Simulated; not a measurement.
# Sc2Au: one candidate of a structure search, part 2 of 3

Where does this trial cell of Sc2Au go when cell and atoms are let free?

DFT PBE, scalar-relativistic, plane waves, PAW. Earlier steps stand in the parts before.

### Step 4. Full relaxation

File input.yaml:

```yaml
crystal:
  lattice:
    - [3.19917742, 0.0, 0.0]
    - [-1.59958871, 2.77056892, 0.0]
    - [0.0, 0.0, 7.54734323]
  atoms:
    - { symbol: Sc, position: [0.66666667, 0.33333333, 0.68044502], spin: 0.31 }
    - { symbol: Sc, position: [0.33333333, 0.66666667, 0.31955498], spin: 0.31 }
    - { symbol: Au, position: [0.0, 0.0, 0.0] }
basis:
  ecutwfc: 420
kpoints:
  mp_grid: { grid: [18, 18, 6] }
hamiltonian:
  xc: pbe
scf:
  occupations: { method: gaussian, width: 0.1 }
output:
  forces: true
  stress: true
  eigenvalues: true
  populations: true
magnetization:
  spin_polarized: true
relax:
  adjacent_minimum: "off"
  f_tol: 0.01
  max_steps: 80
  cell: { stress_tol: 0.05 }
```

Started as:

```bash
dft run input.yaml --threads 1 --pin off --max-ram 2048MiB --backend cpu --events-out ev --progress --plain --runs-dir out
```

Log:

```text
Warning: RAYON_NUM_THREADS=1 ignored (pool sized by the plan → 1); use --threads N
Engine: dft, aarch64-unknown-linux-gnu
Pseudopotentials: kind: paw
Pseudopotential: Sc, paw, valence charge 11, recommended cutoff 420 eV (normal), Sc.paw
Pseudopotential: Au, paw, valence charge 19, recommended cutoff 420 eV (normal), Au.paw
Functional definition: PBE
  parameter kappa = 0.804
  parameter beta = 0.06672455060314922
  exchange = pbe_x(kappa = kappa, mu = beta*pi^2/3)
  correlation = pbe_c(beta = beta)
Crystal: 3 atoms, lattice volume = 66.896 Å³
Basis set: ecut = 420 eV, 1321 PW (Γ), exchange–correlation on 48×48×108 points (8 copies of the dense FFT grid, shifted against one another)
Bands: 25, of which v1, the nominal top of the filled ones, is band 21 counted from 1 (20 counted from 0)
Symmetry: 12 space group operations
Space group: P-3m1 (ITA 164), of the structure as read, at distance tolerance 4.1e-5 Å
Magnetic group: BNS 164.85 (UNI 1315), of the structure as read, at distance tolerance 4.1e-5 Å
k-points: 202 of 1944
Non-local potential: Sc, projectors of the file, l = 0: 3, l = 1: 2, l = 2: 3, l = 3: 1
Non-local potential: Au, projectors of the file, l = 0: 3, l = 1: 2, l = 2: 2, l = 3: 1
PAW form: soft (Blöchl's): semilocal exchange-correlation on the pseudo side does not see the compensation charge
PAW one-centre angular grid: Sc, 590 points (default); XC on 64 Gauss nodes
PAW one-centre angular grid: Au, 590 points (default); XC on 64 Gauss nodes
Initial density: superposition of atomic densities (chi_scale 0.1, normalization cell, long waves kept (reshape's long-wave potential 0.62 eV rms))
Starting moments: Σ|m| = 0.62 μB on 2 of 3 sites
Initial wavefunctions: pseudopotential atomic-orbital guess
Functional: x = pbe(κ = 0.804, μ = 0.2195149727645171), c = pbe(β = 0.06672455060314922)
SCF iter   1: F=—  HF=-17441.416223 eV  |F-HF|=—  |Δ(HF+E_count)|=         —  Δρ=2.91e-1 (↑2.87e-1 ↓2.91e-1)  dr2=1.02e3  dr2_m=1.41e-2  M=0.257 μB ∫|m|=0.307 μB  β_m=0.30  ethr=3.10e-3  ⟨swp⟩=4.6  Hψ=36654  notcnv=0
Mixer restart at iter 1: flushing history
preconditioner: auto → Kerker (q_TF=auto, 2.515 Å⁻¹)  [metal: Δε(μ)=0.002 eV  Ē_g=5.467 eV  σ=0.100 eV  W_gap=0.01  n_scr=24 (ndim 8)  ℏωp=18.7 eV  f_vac=0.000  D(μ)=2.13/eV (n_scr^D=10)]
spin=Collinear: Kerker preconditioning applied to the charge; magnetization (m = ρ↑ − ρ↓) channel mixes plain (no charge-response kernel on spin).
SCF iter   2: F=—  HF=-17424.006737 eV  |F-HF|=—  |Δ(HF+E_count)|=    1.74e1  Δρ=4.81e-2 (↑4.81e-2 ↓4.39e-2)  dr2=2.99e1  dr2_m=2.28e-2  M=0.258 μB ∫|m|=0.275 μB  β_m=0.30  ethr=3.10e-3  ⟨swp⟩=5.2  Hψ=33280  notcnv=0  defer=82
SCF iter   3: F=—  HF=-17423.367214 eV  |F-HF|=—  |Δ(HF+E_count)|=   6.40e-1  Δρ=3.56e-2 (↑3.56e-2 ↓3.28e-2)  dr2=1.96e1  dr2_m=1.46e-2  M=0.195 μB ∫|m|=0.213 μB  β_m=0.59  ethr=3.10e-3  ⟨swp⟩=3.9  Hψ=24573  notcnv=0  defer=35
SCF iter   4: F=—  HF=-17421.716704 eV  |F-HF|=—  |Δ(HF+E_count)|=    1.65e0  Δρ=9.89e-3 (↑9.72e-3 ↓9.89e-3)  dr2=4.57e-1  dr2_m=1.48e-4  M=0.067 μB ∫|m|=0.073 μB  β_m=0.70  ethr=3.10e-3  ⟨swp⟩=4.2  Hψ=25355  notcnv=0  defer=51
SCF iter   5: F=—  HF=-17421.682261 eV  |F-HF|=—  |Δ(HF+E_count)|=   3.44e-2  Δρ=4.15e-3 (↑3.97e-3 ↓4.15e-3)  dr2=2.23e-1  dr2_m=2.96e-5  M=0.070 μB ∫|m|=0.073 μB  β_m=0.84  ethr=1.11e-3  ⟨swp⟩=2.7  Hψ=15333  notcnv=0  defer=22
SCF iter   6: F=—  HF=-17421.659506 eV  |F-HF|=—  |Δ(HF+E_count)|=         —  Δρ=1.95e-3 (↑1.95e-3 ↓1.93e-3)  dr2=3.01e-2  dr2_m=1.54e-5  M=0.064 μB ∫|m|=0.065 μB  β_m=0.84  ethr=5.44e-4  ⟨swp⟩=2.4  Hψ=12416  notcnv=0  defer=22
Mixer restart at iter 6: flushing history
SCF iter   7: F=—  HF=-17421.657157 eV  |F-HF|=—  |Δ(HF+E_count)|=   2.35e-3  Δρ=1.12e-3 (↑1.06e-3 ↓1.12e-3)  dr2=3.36e-3  dr2_m=1.17e-5  M=0.070 μB ∫|m|=0.071 μB  β_m=0.79  ethr=7.34e-5  ⟨swp⟩=2.1  Hψ=15812  notcnv=0  defer=19
SCF iter   8: F=—  HF=-17421.657028 eV  |F-HF|=—  |Δ(HF+E_count)|=   1.28e-4  Δρ=4.43e-4 (↑3.56e-4 ↓4.43e-4)  dr2=1.01e-3  dr2_m=1.60e-5  M=0.077 μB ∫|m|=0.079 μB  β_m=0.90  ethr=8.20e-6  ⟨swp⟩=2.0  Hψ=18655  notcnv=0  defer=11
SCF iter   9: F=—  HF=-17421.657024 eV  |F-HF|=—  |Δ(HF+E_count)|=   4.77e-6  Δρ=3.00e-4 (↑2.62e-4 ↓3.00e-4)  dr2=2.16e-4  dr2_m=2.98e-5  M=0.095 μB ∫|m|=0.099 μB  β_m=0.95  ethr=2.46e-6  ⟨swp⟩=1.6  Hψ=10602  notcnv=0  defer=11
SCF iter  10: F=—  HF=-17421.657182 eV  |F-HF|=—  |Δ(HF+E_count)|=   1.59e-4  Δρ=3.15e-4 (↑3.15e-4 ↓2.90e-4)  dr2=3.32e-5  dr2_m=5.44e-5  M=0.124 μB ∫|m|=0.130 μB  β_m=0.62  ethr=5.27e-7  ⟨swp⟩=2.0  Hψ=13759  notcnv=0  defer=11
SCF iter  11: F=-17421.657900 eV  HF=-17421.657746 eV  |F-HF|=1.55e-4  |Δ(HF+E_count)|=   5.64e-4  Δρ=4.32e-4 (↑4.32e-4 ↓4.30e-4)  dr2=2.07e-6  dr2_m=1.13e-4  M=0.188 μB ∫|m|=0.198 μB  β_m=0.38  ethr=8.09e-8  ⟨swp⟩=3.1  Hψ=18459  notcnv=0  defer=11
SCF iter  12: F=-17421.658709 eV  HF=-17421.658481 eV  |F-HF|=2.27e-4  |Δ(HF+E_count)|=   7.36e-4  Δρ=5.27e-4 (↑5.11e-4 ↓5.27e-4)  dr2=9.69e-6  dr2_m=1.64e-4  M=0.250 μB ∫|m|=0.263 μB  β_m=0.28  ethr=5.06e-9  ⟨swp⟩=4.1  Hψ=21709  notcnv=0  defer=11
SCF iter  13: F=-17421.659612 eV  HF=-17421.659333 eV  |F-HF|=2.79e-4  |Δ(HF+E_count)|=   8.51e-4  Δρ=5.73e-4 (↑5.56e-4 ↓5.73e-4)  dr2=1.04e-5  dr2_m=1.95e-4  M=0.308 μB ∫|m|=0.326 μB  β_m=0.46  ethr=5.06e-9  ⟨swp⟩=4.1  Hψ=21750  notcnv=0  defer=11
SCF iter  14: F=-17421.661386 eV  HF=-17421.661127 eV  |F-HF|=2.59e-4  |Δ(HF+E_count)|=   1.79e-3  Δρ=5.39e-4 (↑5.08e-4 ↓5.39e-4)  dr2=1.88e-5  dr2_m=1.67e-4  M=0.416 μB ∫|m|=0.441 μB  β_m=0.99  ethr=5.06e-9  ⟨swp⟩=5.3  Hψ=29842  notcnv=0  defer=11
SCF iter  15: F=-17421.658099 eV  HF=-17421.657954 eV  |F-HF|=1.44e-4  |Δ(HF+E_count)|=   3.17e-3  Δρ=5.51e-4 (↑5.51e-4 ↓4.90e-4)  dr2=2.40e-5  dr2_m=1.66e-4  M=0.204 μB ∫|m|=0.216 μB  β_m=0.49  ethr=5.06e-9  ⟨swp⟩=5.2  Hψ=29699  notcnv=0  defer=11  recentre
SCF iter  16: F=-17421.663282 eV  HF=-17421.663279 eV  |F-HF|=3.13e-6  |Δ(HF+E_count)|=   5.32e-3  Δρ=1.28e-4 (↑8.78e-5 ↓1.28e-4)  dr2=1.05e-5  dr2_m=5.72e-6  M=0.582 μB ∫|m|=0.624 μB  β_m=1.00  ethr=5.06e-9  ⟨swp⟩=5.6  Hψ=33061  notcnv=0  defer=11
SCF iter  17: F=-17421.662997 eV  HF=-17421.663222 eV  |F-HF|=2.24e-4  |Δ(HF+E_count)|=   5.73e-5  Δρ=4.74e-4 (↑4.74e-4 ↓3.01e-4)  dr2=3.02e-4  dr2_m=8.01e-5  M=0.638 μB ∫|m|=0.684 μB  β_m=1.00  ethr=5.06e-9  ⟨swp⟩=4.6  Hψ=27624  notcnv=0  defer=6  recentre
SCF iter  18: F=-17421.663297 eV  HF=-17421.663315 eV  |F-HF|=1.78e-5  |Δ(HF+E_count)|=   9.38e-5  Δρ=1.08e-4 (↑1.08e-4 ↓7.37e-5)  dr2=2.59e-5  dr2_m=3.36e-6  M=0.605 μB ∫|m|=0.649 μB  β_m=0.90  ethr=5.06e-9  ⟨swp⟩=3.9  Hψ=20716  notcnv=0  defer=6
SCF iter  19: F=-17421.663298 eV  HF=-17421.663300 eV  |F-HF|=1.76e-6  |Δ(HF+E_count)|=   1.57e-5  Δρ=5.87e-5 (↑3.93e-5 ↓5.87e-5)  dr2=6.59e-6  dr2_m=1.17e-6  M=0.588 μB ∫|m|=0.631 μB  β_m=0.95  ethr=5.06e-9  ⟨swp⟩=3.4  Hψ=19879  notcnv=0  defer=6
SCF iter  20: F=-17421.663291 eV  HF=-17421.663311 eV  |F-HF|=2.05e-5  |Δ(HF+E_count)|=   1.17e-5  Δρ=1.22e-4 (↑1.22e-4 ↓7.25e-5)  dr2=2.68e-5  dr2_m=4.70e-6  M=0.609 μB ∫|m|=0.653 μB  β_m=0.80  ethr=5.06e-9  ⟨swp⟩=3.5  Hψ=19433  notcnv=0  defer=7  recentre
SCF iter  21: F=-17421.663294 eV  HF=-17421.663313 eV  |F-HF|=1.95e-5  |Δ(HF+E_count)|=   1.96e-6  Δρ=1.11e-4 (↑1.11e-4 ↓6.50e-5)  dr2=2.51e-5  dr2_m=3.70e-6  M=0.607 μB ∫|m|=0.651 μB  β_m=0.69  ethr=5.06e-9  ⟨swp⟩=2.0  Hψ=12156  notcnv=0  defer=6
SCF iter  22: F=-17421.663311 eV  HF=-17421.663311 eV  |F-HF|=4.16e-8  |Δ(HF+E_count)|=   2.00e-6  Δρ=4.29e-5 (↑4.29e-5 ↓3.02e-5)  dr2=9.62e-7  dr2_m=7.85e-7  M=0.606 μB ∫|m|=0.651 μB  β_m=0.84  ethr=5.06e-9  ⟨swp⟩=2.5  Hψ=16546  notcnv=0  defer=6
SCF iter  23: F=-17421.663314 eV  HF=-17421.663314 eV  |F-HF|=3.86e-8  |Δ(HF+E_count)|=   2.85e-6  Δρ=1.56e-5 (↑1.56e-5 ↓1.25e-5)  dr2=8.69e-8  dr2_m=1.16e-7  M=0.597 μB ∫|m|=0.642 μB  β_m=0.92  ethr=2.35e-9  ⟨swp⟩=3.2  Hψ=18680  notcnv=0  defer=6
SCF iter  24: F=-17421.663315 eV  HF=-17421.663315 eV  |F-HF|=3.82e-9  |Δ(HF+E_count)|=   4.82e-7  Δρ=3.86e-6 (↑3.86e-6 ↓3.23e-6)  dr2=3.63e-9  dr2_m=7.40e-9  M=0.599 μB ∫|m|=0.644 μB  β_m=0.96  ethr=2.12e-10  ⟨swp⟩=3.1  Hψ=18189  notcnv=0  defer=6
SCF iter  25: F=-17421.663315 eV  HF=-17421.663315 eV  |F-HF|=2.91e-11  |Δ(HF+E_count)|=   3.06e-8  Δρ=3.65e-7 (↑3.65e-7 ↓3.31e-7)  dr2=3.71e-11  dr2_m=6.94e-11  M=0.600 μB ∫|m|=0.645 μB  β_m=0.98  ethr=8.86e-12  ⟨swp⟩=3.3  Hψ=18815  notcnv=0  defer=6
iter 26 did not close the SCF: its close was put off until two iterations running show no level that it waits for move by more than its bar (scf_convergence_deferred on its scf_iter line)
SCF iter  26: F=-17421.663315 eV  HF=-17421.663315 eV  |F-HF|=7.28e-12  |Δ(HF+E_count)|=  1.60e-10  Δρ=7.79e-8 (↑7.51e-8 ↓7.79e-8)  dr2=2.64e-12  dr2_m=3.08e-12  M=0.600 μB ∫|m|=0.645 μB  β_m=0.99  ethr=1.00e-12  ⟨swp⟩=2.5  Hψ=32141  notcnv=0
iter 27 did not close the SCF: its close was put off until two iterations running show no level that it waits for move by more than its bar (scf_convergence_deferred on its scf_iter line)
SCF iter  27: F=-17421.663315 eV  HF=-17421.663315 eV  |F-HF|=0.00e0  |Δ(HF+E_count)|=  2.18e-11  Δρ=2.84e-8 (↑2.63e-8 ↓2.84e-8)  dr2=1.69e-12  dr2_m=3.32e-13  M=0.600 μB ∫|m|=0.645 μB  β_m=1.00  ethr=1.00e-12  ⟨swp⟩=1.0  Hψ=22155  notcnv=0
SCF iter  28: F=-17421.663315 eV  HF=-17421.663315 eV  |F-HF|=3.64e-12  |Δ(HF+E_count)|=  7.28e-12  Δρ=7.44e-9 (↑6.49e-9 ↓7.44e-9)  dr2=3.87e-14  dr2_m=2.23e-14  M=0.600 μB ∫|m|=0.645 μB  ethr=1.00e-12  ⟨swp⟩=1.0  Hψ=21816  notcnv=0
at 9 of the mixer's solves, the last at iteration 20, it left a direction of its history that read negative out of its fit and stepped the other way along it
SCF 1 converged in 28 iterations: F = -17421.663315 eV  dr2 = 3.87e-14
relax step   1: F+E_penalty+E_count = -17421.66331462 eV  Δ(F+E_penalty+E_count) = +0.000e0 eV  max|allowed force component| = 3.425e-1 eV/Å  Δτ_max = 0.0000 Å  P = -1.620 GPa  Ω = 66.896 Å³  (28 SCF iters, dr2 threshold 1.00e-7 eV, accepted)
[... from here on, the SCF cycles and remarks between the steps are left out ...]
relax step   2: F+E_penalty+E_count = -17421.81555735 eV  Δ(F+E_penalty+E_count) = -1.522e-1 eV  max|allowed force component| = 3.716e-2 eV/Å  Δτ_max = 0.0543 Å  P = +1.360 GPa  Ω = 65.461 Å³  energy of the carried Pulay correction = +2.940e-4 eV  (9 SCF iters, dr2 threshold 3.00e-7 eV, accepted)
relax step   3: F+E_penalty+E_count = -17421.89606531 eV  Δ(F+E_penalty+E_count) = -8.051e-2 eV  max|allowed force component| = 1.229e-1 eV/Å  Δτ_max = 0.0289 Å  P = -0.619 GPa  Ω = 68.886 Å³  energy of the carried Pulay correction = -3.974e-4 eV  (10 SCF iters, dr2 threshold 3.00e-7 eV, accepted)
relax step   4: F+E_penalty+E_count = -17421.90119298 eV  Δ(F+E_penalty+E_count) = -5.128e-3 eV  max|allowed force component| = 2.786e-2 eV/Å  Δτ_max = 0.0310 Å  P = +0.076 GPa  Ω = 68.803 Å³  energy of the carried Pulay correction = -3.810e-4 eV  (10 SCF iters, dr2 threshold 3.00e-7 eV, accepted)
relax step   5: F+E_penalty+E_count = -17421.90138857 eV  Δ(F+E_penalty+E_count) = -1.956e-4 eV  max|allowed force component| = 1.140e-2 eV/Å  Δτ_max = 0.0050 Å  P = +0.135 GPa  Ω = 68.760 Å³  energy of the carried Pulay correction = -3.725e-4 eV  (9 SCF iters, dr2 threshold 7.15e-8 eV, accepted)
relax step   6: F+E_penalty+E_count = -17421.90145243 eV  Δ(F+E_penalty+E_count) = -6.386e-5 eV  max|allowed force component| = 3.516e-3 eV/Å  Δτ_max = 0.0028 Å  P = -0.056 GPa  Ω = 68.966 Å³  energy of the carried Pulay correction = -4.132e-4 eV  (8 SCF iters, dr2 threshold 1.24e-7 eV, accepted)
relax step   7: F+E_penalty+E_count = -17421.90147232 eV  Δ(F+E_penalty+E_count) = -1.989e-5 eV  max|allowed force component| = 7.992e-5 eV/Å  Δτ_max = 0.0002 Å  P = +0.000 GPa  Ω = 68.914 Å³  energy of the carried Pulay correction = -4.029e-4 eV  (6 SCF iters, dr2 threshold 9.62e-9 eV, accepted)
relax step   8: F+E_penalty+E_count = -17421.90207828 eV  Δ(F+E_penalty+E_count) = -6.060e-4 eV  max|allowed force component| = 2.464e-4 eV/Å  Δτ_max = 0.0000 Å  P = +0.006 GPa  Ω = 68.914 Å³  stress off target by 1.59e-2 GPa  SCF on the basis re-selected at this cell (its energy is not comparable with the rows above)  (7 SCF iters)
basis re-selected at this cell: Δ(F+E_penalty+E_count) = -6.060e-4 eV, ΔP = +0.005 GPa vs the last step (what re-selecting the basis moved, of the pressure what is left beyond the Pulay correction that the steps carried, after the strain that the cell walked since its last selection, with what the two solves' SCF thresholds leave and, on support functions, any second-order correction that the steps lacked; it is no measure of the basis error at this ecutwfc). The dense FFT grid was sized anew with the basis: this SCF ran on 24×24×48 points, the steps before it on 24×24×54, so part of this shift can come from that change (see relax.cell in the input reference). This SCF's stress stands 1.59e-2 GPa from its target on what of the cell is left free (relax.cell.stress_tol is 5.00e-2 GPa) and its largest allowed force component is 2.46e-4 eV/Å (relax.f_tol is 1.00e-2 eV/Å): within both
SCF converged after 7 iterations
Magnetization: 0.8402 μB (20.9201 up, 20.0799 down)
Absolute magnetization: 0.8432 μB (∫|ρ↑−ρ↓|, with the PAW one-centre terms)
Spin contamination: 0.0297 ħ² per cell (⟨S²⟩ above its minimum at these occupations)
Per-site moments (μB) at R_I (Å): [(0.20828937275054488, 1.1794423930475584), (0.20828937275054504, 1.1794423930475584), (0.022633417163740715, 1.1794423930475584)]
Free energy (F): -17421.902078 eV
Harris-Foulkes:  -17421.902078 eV  (|F-HF|=3.27e-11)
Internal energy: -17421.880988 eV  (E = F + TS)
E sigma→0 (E₀):  -17421.891533 eV
Entropy (-TS):   -0.021090 eV (-7.030 meV/atom)
Fermi energy:    11.701311 eV
--- Per-component energies (eV) ---
  E_band       = -674.359927
  E_kinetic    = 1125.357773
  E_local      = -4474.375677  (includes V_loc(G=0)·N_el)
  E_nonlocal   = 235.868305
  E_hartree    = 1782.435156
  E_xc         = -437.247707
  E_vxc        = -534.203681  (∫ρ·V_xc dr)
  E_paw        = -11615.977075  (= ΣΔE_a)
  E_vpaw       = -591.878457  (= ΣTr[D̂ρ^β])
  E_aug_tail   = 0.001433  (compensation charges beyond the density's cutoff)
  E_ewald      = -4037.943196
  E_smearing   = -0.021090  (= −TS)
  E_closure    = 0.000000  (closes the sum)
  Σ components = -17421.902078   (vs F -17421.902078, Δ=0.00e0)
--- Forces (eV/Å), atoms counted from 1 ---
  atom   1  Sc     0.00000000    -0.00000000     0.00024641
  atom   2  Sc     0.00000000     0.00000000    -0.00024641
  atom   3  Au     0.00000000    -0.00000000     0.00000000
  max |Σ_I F_I| component: 4.63e-18 eV/Å
--- Stress (GPa, compression-positive) ---
        0.015946      -0.000000      -0.000000
       -0.000000       0.015946      -0.000000
       -0.000000      -0.000000      -0.015372
  P = ⅓ Tr σ = 0.0055 GPa (0.055 kbar)
--- Band table (eV; the first three rows and the last of 404) ---
  k-point 0 ↑: bands = ["-94.1976", "-45.7024", "-45.5596", "-45.5596", "-38.1467", "-38.1202", "-16.8546", "-16.6773", "-16.6617", "-16.6617", "-16.6336", "-16.6336", "4.6636", "6.3921", "7.1012", "7.1012", "7.4252", "7.4252", "8.9027", "9.5428", "12.8943", "12.8943", "13.0417", "13.2862", "13.4106"]
[... 3 lines left out ...]
--- Relaxed structure (7 steps of the walk, 7 accepted, 1 SCFs on fresh bases) ---
  F+E_penalty+E_count = -17421.90207828 eV   max|allowed force component| = 2.464e-4 eV/Å   (the final SCF, on the basis selected at the relaxed cell)
  cell:  # Å, volume = 68.9141 Å³
    - [3.427350419121119, 1.1079866907027325e-32, -1.2759875020590577e-17]
    - [-1.7136752095605594, 2.968172530630132, 3.1899687551476285e-18]
    - [-3.010247437261753e-17, -8.689835841152311e-18, 6.774235382437703]
  atoms:
    - { symbol: Sc, position: [0.6666666666666667, 0.33333333333333337, 0.695328250622526] }
    - { symbol: Sc, position: [0.33333333333333337, 0.6666666666666667, 0.304671749377474] }
    - { symbol: Au, position: [7.595137673257654e-36, -3.6482718449216275e-34, -2.6815317571111374e-19] }
--- Löwdin populations: 3 sites ---
  site symbol       q [e]    m [muB]
     0     Sc     10.8042     0.3571
     1     Sc     10.8042     0.3571
     2     Au     18.8965     0.0301
  spilling = 0.012074 (of n_electrons = 41.000000)
```

Wall time 7 min (1 thread of Arm Neoverse V1, shared host); peak memory 0.75 GiB.

The steps of the relaxation:

| step | energy from step 1 (eV/cell) | largest force component (eV/Å) | pressure (GPa) | volume (Å³) |
| --- | --- | --- | --- | --- |
| 1 | 0.0000 | 0.3425 | -1.62 | 66.90 |
| 2 | -0.1522 | 0.0372 | 1.36 | 65.46 |
| 3 | -0.2327 | 0.1229 | -0.62 | 68.89 |
| 4 | -0.2379 | 0.0279 | 0.08 | 68.80 |
| 5 | -0.2381 | 0.0114 | 0.14 | 68.76 |
| 6 | -0.2381 | 0.0035 | -0.06 | 68.97 |
| 7 | -0.2382 | 0.0001 | 0.00 | 68.91 |
| 8 | -0.2388 | 0.0002 | 0.01 | 68.91 |

Step 1 is the start. Step 8 repeats the geometry before it on a plane-wave basis chosen anew for that cell, so its energy need not be comparable with the rows above.

|  | before | after | change |
| --- | --- | --- | --- |
| a (Å) | 3.199 | 3.427 | +7.1 % |
| b (Å) | 3.199 | 3.427 | +7.1 % |
| c (Å) | 7.547 | 6.774 | -10.2 % |
| volume (Å³/atom) | 22.30 | 22.97 | +3.0 % |
| shortest distance (Å) | 3.038 | 2.859 | -5.9 % |
| space group (0.01 Å) | P-3m1 | P-3m1 | same |

The run keeps the 12 symmetry operations of the start, so it could not have lowered the symmetry.

By site:

| atom | moment in the atom's sphere (μB) | Löwdin electrons |
| --- | --- | --- |
| Sc1 | 0.21 | 10.80 |
| Sc2 | 0.21 | 10.80 |
| Au3 | 0.02 | 18.90 |

The Löwdin counts miss 0.49 of the 41 electrons, which the atomic orbitals do not span, so they are no charges.

(Continued in part 3 of 3.)
